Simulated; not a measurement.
**FeNH (singlet): inputs that go wrong at distance Fe1–N2 = 1.554 Å**

3 inputs are run for FeNH (singlet) as typed; the log has to tell whether the result can be used and what must change.

Method: the settings change from run to run; program: unnamed code, Gaussian basis.

45 further runs of the same task are left out: 12 for a known fault of the program, 1 for a mislabelled method, 26 that didn't finish, 6 set aside as unsound or not needed.

## (1) What is computed

The geometry derives from a PBE0/def2-TZVP stationary point (not a proven minimum). One bond is set to the value named and the two fragments are kept rigid.

3 atoms, charge 0, spin multiplicity 1.

Atoms are counted from 1 here; the program's logs count them from 0.

Bond lengths: Fe1–N2 1.554 Å, N2–H3 1.019 Å. Angles: Fe1–N2–H3 180.0°.

Geometry (Å):

```csv
atom,x (Å),y (Å),z (Å)
Fe1,0.0000,0.0000,1.3756
N2,0.0000,0.0000,-0.1782
H3,0.0000,0.0000,-1.1974
```

## (2) Input 1

The input, in.yaml:

```yaml
crystal:
  periodic: [false, false, false]
  atoms:
    - {symbol: Fe, position_ang: [0.000000, 0.000000, 1.375554]}
    - {symbol: N, position_ang: [0.000000, 0.000000, -0.178178]}
    - {symbol: H, position_ang: [0.000000, 0.000000, -1.197376]}
basis:
  gaussian: {orbitals: def2-SVP}
magnetization: {spin_polarized: false, initial_magnetization: 1}
correlation: {method: ccsdt, electrons: outside_noble_gas}
```

The run is started by

```bash
dft run in.yaml --threads 1 --pin off --events-out ev --progress --plain --max-ram 2393MiB
```

The program printed:

```text
Error: a molecule whose nuclei and cores have a total charge of 34 cannot have a net charge of 0 together with 1 unpaired electrons
```

Wall time 0.03 s (1 thread of Intel Xeon 6975P-C, shared host).

What is wrong: The run was refused. The number of unpaired electrons doesn't fit the electron count. To mend it, make charge and initial_magnetization agree.

## (3) Input 2

The input, in.yaml:

```yaml
crystal:
  periodic: [false, false, false]
  atoms:
    - {symbol: Fe, position_ang: [0.000000, 0.000000, 1.375554]}
    - {symbol: N, position_ang: [0.000000, 0.000000, -0.178178]}
    - {symbol: H, position_ang: [0.000000, 0.000000, -1.197376]}
basis:
  gaussian: {orbitals: def2-SVP}
hamiltonian: {xc: r2scan}
correlation: {method: fic_mrcisd_q, electrons: valence, active_space: {window: {electrons: 2, orbitals: 2}}}
```

The command is unchanged.

The program printed:

```text
Error: invalid value for `correlation.active_space`: it starts from restricted Hartree–Fock orbitals; set hamiltonian.xc: hf without magnetization.spin_polarized
```

Run time: 0.03 s. Hardware: 1 thread of Intel Xeon 6975P-C, shared host.

What is wrong: The run was refused. An active space is asked on a functional's orbitals. Cure: start from Hartree-Fock.

## (4) Input 3

The input, in.yaml:

```yaml
crystal:
  periodic: [false, false, false]
  atoms:
    - {symbol: Fe, position_ang: [0.000000, 0.000000, 1.375554]}
    - {symbol: N, position_ang: [0.000000, 0.000000, -0.178178]}
    - {symbol: H, position_ang: [0.000000, 0.000000, -1.197376]}
basis:
  gaussian: {orbitals: def2-SVP}
correlation: {method: sc_nevpt2, electrons: outside_noble_gas, active_space: {window: {electrons: 2, orbitals: 2}, places: [1, 2]}}
accuracy: high
```

Same command.

The program printed:

```text
Error: invalid value for `correlation.active_space`: name one of window, places and ras
```

Run time: 0.03 s. Hardware: 1 thread of Intel Xeon 6975P-C, shared host.

**Diagnosis.** The run was refused. The active space is defined twice. To mend it, keep one definition.

## (5) Summary

```csv
input,level,ended,cause,time
1,CCSDT on ROHF/def2-SVP,refused,the number of unpaired electrons doesn't fit the electron count,0.03 s
2,"MRCISD+Q(2,2)/def2-SVP",refused,an active space is asked on a functional's orbitals,0.03 s
3,"NEVPT2(2,2)/def2-SVP",refused,the active space is defined twice,0.03 s
```

3 refused.
